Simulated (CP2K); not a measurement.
# NiMoIrPdW in CP2K: the effect of functional

NiMoIrPdW:

```xyz
5
Lattice="2.7662 0.0000 0.0000 -1.3831 2.3956 0.0000 0.0000 0.0000 11.0229" Properties=species:S:1:pos:R:3 pbc="T T T"
Ni    0.0000    1.5971    6.5820
Mo    0.0000    0.0000    4.5276
Pd    1.3831    0.7985    8.7654
Ir    1.3831    0.7985    2.2002
W     0.0000    1.5971   10.9936
```

The cell was built by a generator and needn't be a form met in nature.

Alike in all runs:

```yaml
Program: CP2K 2026.2
Task: band structure
Potentials_or_basis: GTH_POTENTIALS Ni GTH-PBE-q18, Pd GTH-PBE-q18, Ir GTH-PBE-q17, W GTH-PBE-q14; POTENTIAL_UZH Mo GTH-PBE-q14; TZVP-MOLOPT-SR-GTH, TZVP-MOLOPT-PBE-GTH basis
Density_cutoff: 13606 eV
k_mesh: 11 × 11 × 3
Occupations: fermi-dirac, width 0.05 eV
Spin: collinear spin, ferromagnetic start
Starting_moments: "[1.0, 1.0, 0.0, 0.6, 0.0] μB"
```

| functional | pressure (GPa) | largest force (eV/Å) |
| --- | --- | --- |
| LDA | -13.4 | 0.18 |
| PBEsol | ? | ? |
| RPBE | 3.5 | 0.30 |

What does the run with functional PBEsol give?

Pressure -8.7 GPa; largest force 0.23 eV/Å.

Caveats: the potentials were made for another functional, which shifts forces and pressure; the basis of atomic orbitals isn't converged, which shifts pressures, moduli and gaps.

Wall-clock times with 5 atoms in the input: LDA band structure, 14 min; PBEsol band structure, 18 min; RPBE band structure, 24 min. They ran on 6 threads of Intel Xeon Platinum 8488C (Sapphire Rapids). Launch command: `OMP_NUM_THREADS=6 cp2k.psmp -i nimoirpdw_bands.inp -o nimoirpdw_bands.out`. Each time covers all that its run computed. The hosts were shared, so the times are rough.
